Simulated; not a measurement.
# Pd2Cl: a trial structure relaxed

Aim: relax Pd2Cl from this start, cadmium chloride type (R-3m, No. 166), and see where it ends.

Computed with an electronic-structure code (DFT PBE, scalar-relativistic, plane waves, PAW, unless a step's input says otherwise).

1 further run of the same task is left out (set aside as unsound or not needed).

**1. The starting structure**

It takes space group R-3m (No. 166, trigonal). Conventional cell: a = 3.504 Å, b = 3.504 Å, c = 15.875 Å, α = 90.00°, β = 90.00°, γ = 120.00°. Pd (site symmetry 3m) has 3 Cl at 2.42 Å as nearest neighbours. Cl (site symmetry -3m) is surrounded by 6 Pd at 2.42 Å.

As a file:

```
Pd Cl
1.0
     1.75206    1.01155    5.29166
    -1.75206    1.01155    5.29166
     0.00000   -2.02310    5.29166
Pd Cl
2 1
Cartesian
  0.0000 0.0000 11.9062
  0.0000 0.0000 3.9687
  0.0000 0.0000 0.0000
```

**2. Quick check of gap, pressure and forces**

input.yaml

```yaml
crystal:
  lattice:
    - [1.7520559473, 1.0115499728, 5.2916571594]
    - [-1.7520559473, 1.0115499728, 5.2916571594]
    - [0.0, -2.0230999457, 5.2916571594]
  atoms:
    - { symbol: Pd, position: [0.75, 0.75, 0.75] }
    - { symbol: Pd, position: [0.25, 0.25, 0.25] }
    - { symbol: Cl, position: [0.0, 0.0, 0.0] }
basis:
  ecutwfc: 420
kpoints:
  mp_grid: { grid: [6, 6, 6] }
hamiltonian:
  xc: pbe
scf:
  occupations: { method: gaussian, width: 0.1 }
  lower_state_search: "off"
output:
  forces: true
  stress: true
  eigenvalues: true
```

Launch:

```bash
$ dft run input.yaml --threads 1 --pin off --max-ram 2560MiB --backend cpu --events-out ev --progress --plain --runs-dir out
```

The log of the run, shortened:

```text
Warning: RAYON_NUM_THREADS=1 ignored (pool sized by the plan → 1); use --threads N
[...]
Pseudopotentials: kind: paw
Pseudopotential: Pd, paw, valence charge 18, recommended cutoff 420 eV (normal), Pd.paw
Pseudopotential: Cl, paw, valence charge 7, recommended cutoff 420 eV (normal), Cl.paw
Functional definition: PBE
[...]
Crystal: 3 atoms, lattice volume = 56.270 Å³
Basis set: ecut = 420 eV, 1091 PW (Γ), FFT grids on a1−a3, a2−a3, a3, exchange–correlation on 48×48×80 points (8 copies of the dense FFT grid, shifted against one another)
Bands: 26, of which v1, the nominal top of the filled ones, is band 22 counted from 1 (21 counted from 0)
Symmetry: 12 space group operations
Space group: R-3m (ITA 166), of the structure as read, at distance tolerance 3.8e-5 Å
k-points: 32 of 216
[...]
SCF iter   1: F=—  HF=-15023.363646 eV  |F-HF|=—  |Δ(HF+E_count)|=         —  Δρ=4.07e-3  dr2=9.31e-3  ethr=1.77e-3  ⟨swp⟩=5.6  Hψ=3651  notcnv=0
[...]
SCF iter   7: F=-15023.364235 eV  HF=-15023.364235 eV  |F-HF|=2.93e-9  |Δ(HF+E_count)|=   9.27e-9  Δρ=5.32e-6  dr2=2.20e-8  ethr=2.33e-10  ⟨swp⟩=4.3  Hψ=2839  notcnv=0
[...]
SCF converged after 7 iterations
Free energy (F): -15023.364235 eV
[...]
E sigma→0 (E₀):  -15023.355478 eV
Entropy (-TS):   -0.017514 eV (-5.838 meV/atom)
Fermi energy:    12.394211 eV
[...]
--- Forces (eV/Å), atoms counted from 1 ---
  atom   1  Pd     0.00000000    -0.00000000     1.92659758
  atom   2  Pd     0.00000000     0.00000000    -1.92659758
  atom   3  Cl    -0.00000000     0.00000000     0.00000000
[...]
--- Stress (GPa, compression-positive) ---
        5.750784       0.000000       0.000000
        0.000000       5.750784       0.000000
        0.000000       0.000000       3.090999
  P = ⅓ Tr σ = 4.8642 GPa (48.642 kbar)
--- Band table (eV; the first three rows and the last of 32) ---
  k-point 0: bands = ["-71.2216", "-71.2182", "-37.0271", "-37.0073", "-37.0073", "-36.9987", "-36.9987", "-36.9801", "-5.6924", "5.1547", "6.1223", "6.1223", "9.7820", "9.7820", "10.0155", "10.1597", "10.2153", "10.2153", "11.1009", "11.1009", "11.3009", "12.7709", "12.7709", "16.2116", [...]
[...]
```

It took 2.2 s on 1 thread of Arm Neoverse V1, shared host; peak memory 0.32 GiB.

From the probe: pressure 4.9 GPa, largest force 1.93 eV/Å, gap on this mesh none (metal). Stress or forces are large, so a loose relaxation on a coarse mesh comes first.

**3. Rough relaxation on the coarse mesh**

input.yaml, as its differences from that of step 2:

```diff
@@ -22 +22,6 @@
   eigenvalues: true
+relax:
+  adjacent_minimum: "off"
+  f_tol: 0.04
+  max_steps: 70
+  cell: { stress_tol: 0.4 }
```

Launch:

```bash
$ dft run input.yaml --threads 1 --pin off --max-ram 2560MiB --backend cpu --events-out ev --progress --plain --runs-dir out
```

The log of the run:

```text
Warning: RAYON_NUM_THREADS=1 ignored (pool sized by the plan → 1); use --threads N
basis.fft_grid_basis auto: the FFT boxes are laid along the combinations [[1, 0, -1], [0, 1, -1], [0, 0, 1]] of the cell's own vectors, 3.504, 3.504 and 5.665 Å long. The dense box has 24×24×40 points. Along the cell's own vectors, as sized, it would have 40×40×40, 2.78 times as many. Of the 12 symmetry operations that the crystal satisfies within crystal.symmetry.tolerance (time reversal apart; of a slab, those that keep its plane) the dense box along the cell's own vectors carries 12, and the one as laid loses 8 of those. basis.fft_grid_basis: typed keeps the cell's own vectors: state it where this run's energies or levels are differenced outside the engine with another run's, or held beside a run that keeps those vectors.
Engine: dft, aarch64-unknown-linux-gnu
[... 4 set-up lines as earlier in the session ...]
  parameter kappa = 0.804
  parameter beta = 0.06672455060314922
  exchange = pbe_x(kappa = kappa, mu = beta*pi^2/3)
  correlation = pbe_c(beta = beta)
Crystal: 3 atoms, lattice volume = 56.270 Å³
Basis set: ecut = 420 eV, 1091 PW (Γ), FFT grids on a1−a3, a2−a3, a3, exchange–correlation on 48×48×80 points (8 copies of the dense FFT grid, shifted against one another)
Bands: 26, of which v1, the nominal top of the filled ones, is band 22 counted from 1 (21 counted from 0)
[... 2 set-up lines as earlier in the session ...]
k-points: 32 of 216
Non-local potential: Pd, projectors of the file, l = 0: 2, l = 1: 2, l = 2: 2, l = 3: 1
Non-local potential: Cl, projectors of the file, l = 0: 2, l = 1: 2, l = 2: 2
PAW form: soft (Blöchl's): semilocal exchange-correlation on the pseudo side does not see the compensation charge
PAW one-centre angular grid: Pd, 590 points (default); XC on 64 Gauss nodes
PAW one-centre angular grid: Cl, 110 points (default); XC on 64 Gauss nodes
Initial density: superposition of atomic densities (neutral atoms: chi_scale 0, normalization atom), corrected by the library's trained network
Initial wavefunctions: pseudopotential atomic-orbital guess
Functional: x = pbe(κ = 0.804, μ = 0.2195149727645171), c = pbe(β = 0.06672455060314922)
SCF iter   1: F=—  HF=-15023.363646 eV  |F-HF|=—  |Δ(HF+E_count)|=         —  Δρ=4.07e-3  dr2=9.31e-3  ethr=1.77e-3  ⟨swp⟩=5.6  Hψ=3651  notcnv=0
preconditioner: auto → Kerker (q_TF=auto, 2.609 Å⁻¹)  [metal: Δε(μ)=0.010 eV  Ē_g=8.384 eV  σ=0.100 eV  W_gap=0.06  n_scr=22 (ndim 8)  ℏωp=25.7 eV  f_vac=0.008  D(μ)=3.44/eV (n_scr^D=28)]
SCF iter   2: F=—  HF=-15023.363883 eV  |F-HF|=—  |Δ(HF+E_count)|=   2.36e-4  Δρ=2.05e-3  dr2=2.44e-3  ethr=2.16e-5  ⟨swp⟩=1.4  Hψ=1133  notcnv=0
SCF iter   3: F=—  HF=-15023.364188 eV  |F-HF|=—  |Δ(HF+E_count)|=   3.06e-4  Δρ=5.57e-4  dr2=2.86e-4  ethr=5.68e-6  ⟨swp⟩=2.4  Hψ=1129  notcnv=0
SCF iter   4: F=—  HF=-15023.364227 eV  |F-HF|=—  |Δ(HF+E_count)|=   3.92e-5  Δρ=1.95e-4  dr2=4.59e-5  ethr=6.65e-7  ⟨swp⟩=2.1  Hψ=1100  notcnv=0
SCF iter   5: F=—  HF=-15023.364235 eV  |F-HF|=—  |Δ(HF+E_count)|=   7.38e-6  Δρ=5.84e-5  dr2=3.43e-6  ethr=1.07e-7  ⟨swp⟩=2.0  Hψ=1104  notcnv=0
SCF iter   6: F=—  HF=-15023.364235 eV  |F-HF|=—  |Δ(HF+E_count)|=   2.28e-7  Δρ=1.63e-5  dr2=3.10e-7  ethr=7.97e-9  ⟨swp⟩=2.4  Hψ=1170  notcnv=0
SCF iter   7: F=-15023.364235 eV  HF=-15023.364235 eV  |F-HF|=2.92e-9  |Δ(HF+E_count)|=   9.33e-9  Δρ=5.32e-6  dr2=2.20e-8  ethr=2.33e-10  ⟨swp⟩=4.3  Hψ=2839  notcnv=0
SCF 1 converged in 7 iterations: F = -15023.364235 eV  dr2 = 2.20e-8
relax step   1: F+E_penalty+E_count = -15023.36423494 eV  Δ(F+E_penalty+E_count) = +0.000e0 eV  max|allowed force component| = 1.927e0 eV/Å  Δτ_max = 0.0000 Å  P = +4.864 GPa  Ω = 56.270 Å³  (7 SCF iters, dr2 threshold 1.00e-7 eV, accepted)
Crystal: 3 atoms, lattice volume = 53.484 Å³
Basis set: ecut = 420 eV, 1037 PW (Γ), FFT grids on a1−a3, a2−a3, a3, exchange–correlation on 48×48×80 points (8 copies of the dense FFT grid, shifted against one another)
Initial density: handed on by an earlier stage of this run
Initial wavefunctions: those handed on with the density
iter 1 solved again at ethr=3.42e-4 eV; its pass at ethr=3.10e-3 eV (dr2=1.47e-1 eV) is discarded
SCF iter   1: F=—  HF=-15024.024892 eV  |F-HF|=—  |Δ(HF+E_count)|=         —  Δρ=3.18e-2  dr2=1.48e-1  ethr=3.42e-4  ⟨swp⟩=1.0  Hψ=4838  notcnv=0
preconditioner: auto → Kerker (q_TF=auto, 2.631 Å⁻¹)  [metal: Δε(μ)=0.031 eV  Ē_g=8.380 eV  σ=0.100 eV  W_gap=0.17  n_scr=16 (ndim 8)  ℏωp=26.4 eV  f_vac=0.000  D(μ)=3.26/eV (n_scr^D=28)]
SCF iter   2: F=—  HF=-15024.007073 eV  |F-HF|=—  |Δ(HF+E_count)|=   1.78e-2  Δρ=1.55e-2  dr2=4.40e-2  ethr=3.42e-4  ⟨swp⟩=1.0  Hψ=832  notcnv=0
SCF iter   3: F=—  HF=-15024.004015 eV  |F-HF|=—  |Δ(HF+E_count)|=   3.06e-3  Δρ=2.03e-3  dr2=4.86e-3  ethr=1.02e-4  ⟨swp⟩=1.1  Hψ=843  notcnv=0
SCF iter   4: F=—  HF=-15024.003630 eV  |F-HF|=—  |Δ(HF+E_count)|=   3.85e-4  Δρ=8.20e-4  dr2=6.34e-4  ethr=1.13e-5  ⟨swp⟩=2.4  Hψ=1139  notcnv=0
SCF iter   5: F=—  HF=-15024.003565 eV  |F-HF|=—  |Δ(HF+E_count)|=   6.44e-5  Δρ=2.79e-4  dr2=6.96e-5  ethr=1.47e-6  ⟨swp⟩=2.1  Hψ=1155  notcnv=0
SCF iter   6: F=—  HF=-15024.003563 eV  |F-HF|=—  |Δ(HF+E_count)|=   1.87e-6  Δρ=7.23e-5  dr2=2.90e-6  ethr=1.62e-7  ⟨swp⟩=2.2  Hψ=1211  notcnv=0
SCF iter   7: F=-15024.003564 eV  HF=-15024.003564 eV  |F-HF|=4.33e-8  |Δ(HF+E_count)|=   1.10e-6  Δρ=1.59e-5  dr2=1.30e-7  ethr=6.98e-10  ⟨swp⟩=3.2  Hψ=3427  notcnv=0
SCF 2 converged in 7 iterations: F = -15024.003564 eV  dr2 = 1.30e-7
relax step   2: F+E_penalty+E_count = -15024.00356440 eV  Δ(F+E_penalty+E_count) = -6.393e-1 eV  max|allowed force component| = 1.601e0 eV/Å  Δτ_max = 0.1944 Å  P = +1.594 GPa  Ω = 53.484 Å³  energy of the carried Pulay correction = +7.709e-4 eV  (7 SCF iters, dr2 threshold 3.00e-7 eV, accepted)
Crystal: 3 atoms, lattice volume = 51.224 Å³
Basis set: ecut = 420 eV, 1013 PW (Γ), FFT grids on a1−a3, a2−a3, a3, exchange–correlation on 48×48×80 points (8 copies of the dense FFT grid, shifted against one another)
iter 1 solved again at ethr=3.72e-4 eV; its pass at ethr=3.10e-3 eV (dr2=1.60e-1 eV) is discarded
SCF iter   1: F=—  HF=-15024.426921 eV  |F-HF|=—  |Δ(HF+E_count)|=         —  Δρ=3.62e-2  dr2=1.60e-1  ethr=3.72e-4  ⟨swp⟩=1.0  Hψ=4824  notcnv=0
preconditioner: auto → Kerker (q_TF=auto, 2.650 Å⁻¹)  [metal: Δε(μ)=0.016 eV  Ē_g=8.533 eV  σ=0.100 eV  W_gap=0.09  n_scr=16 (ndim 8)  ℏωp=27.0 eV  f_vac=0.000  D(μ)=4.48/eV (n_scr^D=60)]
SCF iter   2: F=—  HF=-15024.407932 eV  |F-HF|=—  |Δ(HF+E_count)|=   1.90e-2  Δρ=1.74e-2  dr2=3.87e-2  ethr=3.72e-4  ⟨swp⟩=1.0  Hψ=832  notcnv=0
SCF iter   3: F=—  HF=-15024.406821 eV  |F-HF|=—  |Δ(HF+E_count)|=   1.11e-3  Δρ=2.05e-3  dr2=1.52e-3  ethr=9.00e-5  ⟨swp⟩=2.0  Hψ=1139  notcnv=0
SCF iter   4: F=—  HF=-15024.406969 eV  |F-HF|=—  |Δ(HF+E_count)|=   1.48e-4  Δρ=5.41e-4  dr2=2.42e-4  ethr=3.52e-6  ⟨swp⟩=2.1  Hψ=1452  notcnv=0
SCF iter   5: F=—  HF=-15024.406973 eV  |F-HF|=—  |Δ(HF+E_count)|=   3.65e-6  Δρ=2.16e-4  dr2=6.70e-5  ethr=5.62e-7  ⟨swp⟩=2.1  Hψ=1182  notcnv=0
SCF iter   6: F=—  HF=-15024.406970 eV  |F-HF|=—  |Δ(HF+E_count)|=   3.38e-6  Δρ=8.96e-5  dr2=4.99e-6  ethr=1.56e-7  ⟨swp⟩=2.1  Hψ=1171  notcnv=0
SCF iter   7: F=—  HF=-15024.406969 eV  |F-HF|=—  |Δ(HF+E_count)|=   4.93e-7  Δρ=2.36e-5  dr2=3.07e-7  ethr=1.16e-8  ⟨swp⟩=2.3  Hψ=1220  notcnv=0
SCF iter   8: F=-15024.406969 eV  HF=-15024.406969 eV  |F-HF|=2.76e-10  |Δ(HF+E_count)|=   1.92e-8  Δρ=7.25e-6  dr2=2.33e-8  ethr=6.98e-10  ⟨swp⟩=4.2  Hψ=2836  notcnv=0
SCF 3 converged in 8 iterations: F = -15024.406969 eV  dr2 = 2.33e-8
relax step   3: F+E_penalty+E_count = -15024.40696910 eV  Δ(F+E_penalty+E_count) = -4.034e-1 eV  max|allowed force component| = 3.290e-1 eV/Å  Δτ_max = 0.1949 Å  P = +4.117 GPa  Ω = 51.224 Å³  energy of the carried Pulay correction = +1.426e-3 eV  (8 SCF iters, dr2 threshold 3.00e-7 eV, accepted)
[... 12 lines left out ...]
relax step   4: F+E_penalty+E_count = -15024.53270628 eV  Δ(F+E_penalty+E_count) = -1.257e-1 eV  max|allowed force component| = 2.749e-1 eV/Å  Δτ_max = 0.0684 Å  P = +0.659 GPa  Ω = 53.149 Å³  energy of the carried Pulay correction = +8.662e-4 eV  (7 SCF iters, dr2 threshold 3.00e-7 eV, accepted)
[... 11 lines left out ...]
relax step   5: F+E_penalty+E_count = -15024.59517503 eV  Δ(F+E_penalty+E_count) = -6.247e-2 eV  max|allowed force component| = 4.327e-3 eV/Å  Δτ_max = 0.0159 Å  P = -2.069 GPa  Ω = 53.639 Å³  energy of the carried Pulay correction = +7.271e-4 eV  (6 SCF iters, dr2 threshold 3.00e-7 eV, accepted)
[... 12 lines left out ...]
relax step   6: F+E_penalty+E_count = -15024.62821638 eV  Δ(F+E_penalty+E_count) = -3.304e-2 eV  max|allowed force component| = 4.163e-1 eV/Å  Δτ_max = 0.0153 Å  P = +0.111 GPa  Ω = 51.273 Å³  energy of the carried Pulay correction = +1.411e-3 eV  (7 SCF iters, dr2 threshold 3.00e-7 eV, accepted)
[... 12 lines left out ...]
relax step   7: F+E_penalty+E_count = -15024.64523847 eV  Δ(F+E_penalty+E_count) = -1.702e-2 eV  max|allowed force component| = 6.923e-3 eV/Å  Δτ_max = 0.0341 Å  P = -0.411 GPa  Ω = 51.118 Å³  energy of the carried Pulay correction = +1.457e-3 eV  (7 SCF iters, dr2 threshold 3.00e-7 eV, accepted)
[... 11 lines left out ...]
relax step   8: F+E_penalty+E_count = -15024.64578217 eV  Δ(F+E_penalty+E_count) = -5.437e-4 eV  max|allowed force component| = 4.910e-4 eV/Å  Δτ_max = 0.0025 Å  P = +0.003 GPa  Ω = 50.827 Å³  energy of the carried Pulay correction = +1.544e-3 eV  (6 SCF iters, dr2 threshold 3.00e-7 eV, accepted)
Basis set: ecut = 420 eV, 1003 PW (Γ), FFT grids on a1−a3, a2−a3, a3, exchange–correlation on 48×48×90 points (8 copies of the dense FFT grid, shifted against one another)
Initial wavefunctions: pseudopotential atomic-orbital guess (no wavefunctions were taken with the density)
iter 1 solved again at ethr=6.35e-8 eV; its pass at ethr=3.10e-3 eV (dr2=2.73e-5 eV) is discarded
SCF iter   1: F=—  HF=-15024.644869 eV  |F-HF|=—  |Δ(HF+E_count)|=         —  Δρ=4.56e-4  dr2=1.39e-5  ethr=6.35e-8  ⟨swp⟩=3.0  Hψ=5543  notcnv=0
preconditioner: auto → Kerker (q_TF=auto, 2.653 Å⁻¹)  [metal: Δε(μ)=0.019 eV  Ē_g=8.564 eV  σ=0.100 eV  W_gap=0.11  n_scr=16 (ndim 8)  ℏωp=27.1 eV  f_vac=0.000  D(μ)=5.15/eV (n_scr^D=66)]
SCF iter   2: F=—  HF=-15024.644954 eV  |F-HF|=—  |Δ(HF+E_count)|=   8.44e-5  Δρ=2.24e-4  dr2=3.20e-6  ethr=3.22e-8  ⟨swp⟩=2.9  Hψ=1650  notcnv=0
SCF iter   3: F=—  HF=-15024.644982 eV  |F-HF|=—  |Δ(HF+E_count)|=   2.82e-5  Δρ=3.84e-5  dr2=1.63e-7  ethr=7.43e-9  ⟨swp⟩=2.8  Hψ=1658  notcnv=0
SCF iter   4: F=—  HF=-15024.644983 eV  |F-HF|=—  |Δ(HF+E_count)|=   7.01e-7  Δρ=2.67e-6  dr2=2.07e-9  ethr=3.79e-10  ⟨swp⟩=2.1  Hψ=1154  notcnv=0
iter 5 did not close the SCF: its close was put off for the readings that it lacked (scf_convergence_deferred on its scf_iter line)
SCF iter   5: F=-15024.644983 eV  HF=-15024.644983 eV  |F-HF|=5.46e-11  |Δ(HF+E_count)|=   1.30e-9  Δρ=5.28e-7  dr2=1.72e-10  ethr=4.82e-12  ⟨swp⟩=2.2  Hψ=1282  notcnv=0
SCF iter   6: F=-15024.644983 eV  HF=-15024.644983 eV  |F-HF|=1.09e-11  |Δ(HF+E_count)|=  1.46e-11  Δρ=1.50e-7  dr2=2.27e-11  ethr=1.00e-12  ⟨swp⟩=2.0  Hψ=2477  notcnv=0
SCF 9 converged in 6 iterations: F = -15024.644983 eV  dr2 = 2.27e-11
relax step   9: F+E_penalty+E_count = -15024.64498270 eV  Δ(F+E_penalty+E_count) = +7.995e-4 eV  max|allowed force component| = 2.256e-4 eV/Å  Δτ_max = 0.0000 Å  P = +0.060 GPa  Ω = 50.827 Å³  stress off target by 2.66e-1 GPa  SCF on the basis re-selected at this cell (its energy is not comparable with the rows above)  (6 SCF iters)
basis re-selected at this cell: Δ(F+E_penalty+E_count) = +7.995e-4 eV, ΔP = +0.057 GPa vs the last step (what re-selecting the basis moved, of the pressure what is left beyond the Pulay correction that the steps carried, after the strain that the cell walked since its last selection, with what the two solves' SCF thresholds leave and, on support functions, any second-order correction that the steps lacked; it is no measure of the basis error at this ecutwfc). The dense FFT grid was sized anew with the basis: this SCF ran on 24×24×45 points, the steps before it on 24×24×40, so part of this shift can come from that change (see relax.cell in the input reference). This SCF's stress stands 2.66e-1 GPa from its target on what of the cell is left free (relax.cell.stress_tol is 4.00e-1 GPa) and its largest allowed force component is 2.26e-4 eV/Å (relax.f_tol is 4.00e-2 eV/Å): within both
SCF converged after 6 iterations
Free energy (F): -15024.644983 eV
Harris-Foulkes:  -15024.644983 eV  (|F-HF|=1.09e-11)
Internal energy: -15024.619223 eV  (E = F + TS)
E sigma→0 (E₀):  -15024.632103 eV
Entropy (-TS):   -0.025760 eV (-8.587 meV/atom)
Fermi energy:    13.641622 eV
--- Per-component energies (eV) ---
  E_band       = -436.428749
  E_kinetic    = 1187.422773
  E_local      = -4856.076658  (includes V_loc(G=0)·N_el)
  E_nonlocal   = 466.748426
  E_hartree    = 1982.654995
  E_xc         = -442.067284
  E_vxc        = -542.073221  (∫ρ·V_xc dr)
  E_paw        = -8161.303825  (= ΣΔE_a)
  E_vpaw       = -657.760872  (= ΣTr[D̂ρ^β])
  E_aug_tail   = 0.000520  (compensation charges beyond the density's cutoff)
  E_ewald      = -5201.998170
  E_smearing   = -0.025760  (= −TS)
  E_closure    = 0.000000  (closes the sum)
  Σ components = -15024.644983   (vs F -15024.644983, Δ=0.00e0)
--- Forces (eV/Å), atoms counted from 1 ---
  atom   1  Pd     0.00000000     0.00000000    -0.00022558
  atom   2  Pd     0.00000000    -0.00000000     0.00022558
  atom   3  Cl    -0.00000000     0.00000000    -0.00000000
  max |Σ_I F_I| component: 1.85e-17 eV/Å
--- Stress (GPa, compression-positive) ---
       -0.042095       0.000000      -0.000000
        0.000000      -0.042095      -0.000000
       -0.000000      -0.000000       0.265604
  P = ⅓ Tr σ = 0.0605 GPa (0.605 kbar)
--- Band table (eV; the first three rows and the last of 32) ---
  k-point 0: bands = ["-70.0193", "-69.9844", "-35.9684", "-35.7744", "-35.6890", "-35.6890", "-35.6272", "-35.6272", "-3.1633", "7.3357", "9.5535", "10.3811", "10.3811", "10.5272", "11.0769", "11.0769", "12.2071", "12.3275", "12.3275", "12.5119", "12.5119", "13.4380", "13.4380", "19.9402", "20.2575", "23.4212"]
  k-point 1: bands = ["-70.0161", "-69.9854", "-35.9590", "-35.7976", "-35.6964", "-35.6889", "-35.6407", "-35.6278", "-2.9287", "7.5271", "9.3309", "10.2820", "10.3416", "10.5039", "11.1437", "11.1888", "11.5569", "12.1260", "12.3636", "12.5219", "13.0331", "13.3721", "13.6398", "19.7735", "21.3282", "23.4191"]
  k-point 2: bands = ["-70.0085", "-69.9884", "-35.9363", "-35.8432", "-35.7101", "-35.6965", "-35.6644", "-35.6299", "-2.3978", "7.7467", "7.9626", "10.1357", "10.2460", "10.5137", "11.0559", "11.1272", "11.7641", "12.6297", "12.6688", "12.8749", "13.1507", "13.9428", "14.4357", "18.8427", "20.7395", "22.2194"]
  k-point 31: bands = ["-70.0193", "-69.9845", "-35.9669", "-35.7759", "-35.6890", "-35.6890", "-35.6273", "-35.6273", "-3.1396", "6.6629", "9.8538", "10.7944", "10.7944", "11.1403", "11.1403", "11.2301", "11.2301", "11.5420", "12.4914", "13.0042", "13.0042", "13.5631", "13.5631", "16.7088", "22.2290", "24.3373"]
--- Relaxed structure (8 steps of the walk, 8 accepted, 1 SCFs on fresh bases) ---
  F+E_penalty+E_count = -15024.64498270 eV   max|allowed force component| = 2.256e-4 eV/Å   (the final SCF, on the basis selected at the relaxed cell)
  cell:  # Å, volume = 50.8271 Å³
    - [1.5883364657666177, 0.9170264860557379, 5.815940712813985]
    - [-1.5883364657666177, 0.9170264860557379, 5.815940712813985]
    - [3.546057799222922e-34, -1.8340529721664303, 5.815940712805321]
  atoms:
    - { symbol: Pd, position: [0.7764783941101147, 0.7764783941101147, 0.7764783941101147] }
    - { symbol: Pd, position: [0.22352160588988546, 0.22352160588988546, 0.2235216058898855] }
    - { symbol: Cl, position: [-2.549729375114048e-19, -2.5497293751140474e-19, -2.549729374936653e-19] }
```

Run time: 24 s. Hardware: 1 thread of Arm Neoverse V1, shared host; peak memory 0.34 GiB.

Step by step:

| step | energy from step 1 (eV/cell) | largest force component (eV/Å) | pressure (GPa) | volume (Å³) |
| --- | --- | --- | --- | --- |
| 1 | 0.0000 | 1.9266 | 4.86 | 56.27 |
| 2 | -0.6393 | 1.6006 | 1.59 | 53.48 |
| 3 | -1.0427 | 0.3290 | 4.12 | 51.22 |
| 4 | -1.1685 | 0.2749 | 0.66 | 53.15 |
| 5 | -1.2309 | 0.0043 | -2.07 | 53.64 |
| 6 | -1.2640 | 0.4163 | 0.11 | 51.27 |
| 7 | -1.2810 | 0.0069 | -0.41 | 51.12 |
| 8 | -1.2815 | 0.0005 | 0.00 | 50.83 |
| 9 | -1.2807 | 0.0002 | 0.06 | 50.83 |

Step 1 is the start. Step 9 repeats the geometry before it on a plane-wave basis chosen anew for that cell, so its energy need not be comparable with the rows above.

Lengths and angles in the start's conventional setting:

|  | before | after | change |
| --- | --- | --- | --- |
| a (Å) | 3.504 | 3.177 | -9.3 % |
| b (Å) | 3.504 | 3.177 | -9.3 % |
| c (Å) | 15.875 | 17.448 | +9.9 % |
| volume (Å³/atom) | 18.76 | 16.94 | -9.7 % |
| shortest distance (Å) | 2.417 | 2.652 | +9.7 % |
| space group (0.01 Å) | R-3m | R-3m | same |

Forces and stress were held to the start's 12 operations: a distortion of lower symmetry was not tested.

[end of part 1 of 2]
